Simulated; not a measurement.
# ScCo: the cost of one run

Method: DFT PBE, scalar-relativistic, plane waves, PAW.

### 1 Starting point

The structure is hexagonal, space group P6/mmm (No. 191). Conventional cell: a = 2.973 Å, b = 2.973 Å, c = 4.648 Å, α = 90.00°, β = 90.00°, γ = 120.00°. Sc (site symmetry 6/mmm) has 2 Co at 2.32 Å as nearest neighbours. Co (site symmetry 6/mmm) is surrounded by 2 Sc at 2.32 Å.

Structure file:

```
CELL_PARAMETERS angstrom
2.97296 0.00000 0.00000
-1.48648 2.57466 0.00000
0.00000 0.00000 4.64822
ATOMIC_POSITIONS crystal
Sc 0.00000 0.00000 0.50000
Co 0.00000 0.00000 0.00000
```

Recipe of the guess: random cell by space group and Wyckoff sites (P6/mmm, No. 191). Its size is a rough estimate.

### 2 The guess as it stands, on a coarse mesh

Input file input.yaml:

```yaml
crystal:
  lattice:
    - [2.97295981, 0.0, 0.0]
    - [-1.48647991, 2.57465872, 0.0]
    - [0.0, 0.0, 4.64822178]
  atoms:
    - { symbol: Sc, position: [0.0, 0.0, 0.5] }
    - { symbol: Co, position: [0.0, 0.0, 0.0], spin: 3.0 }
basis:
  ecutwfc: 420
kpoints:
  mp_grid: { grid: [6, 6, 4] }
hamiltonian:
  xc: pbe
scf:
  occupations: { method: gaussian, width: 0.1 }
  lower_state_search: "off"
output:
  forces: true
  stress: true
  eigenvalues: true
  populations: true
magnetization:
  spin_polarized: true
```

Command:

```sh
> dft run input.yaml --threads 1 --pin off --max-ram 2560MiB --backend cpu --events-out ev --progress --plain --runs-dir out
```

Q: Estimate wall time and peak memory on 1 thread of Intel Xeon at 2.50GHz (Skylake/Cascade Lake), shared host.

About 9.2 s, with a peak of 0.33 GiB.
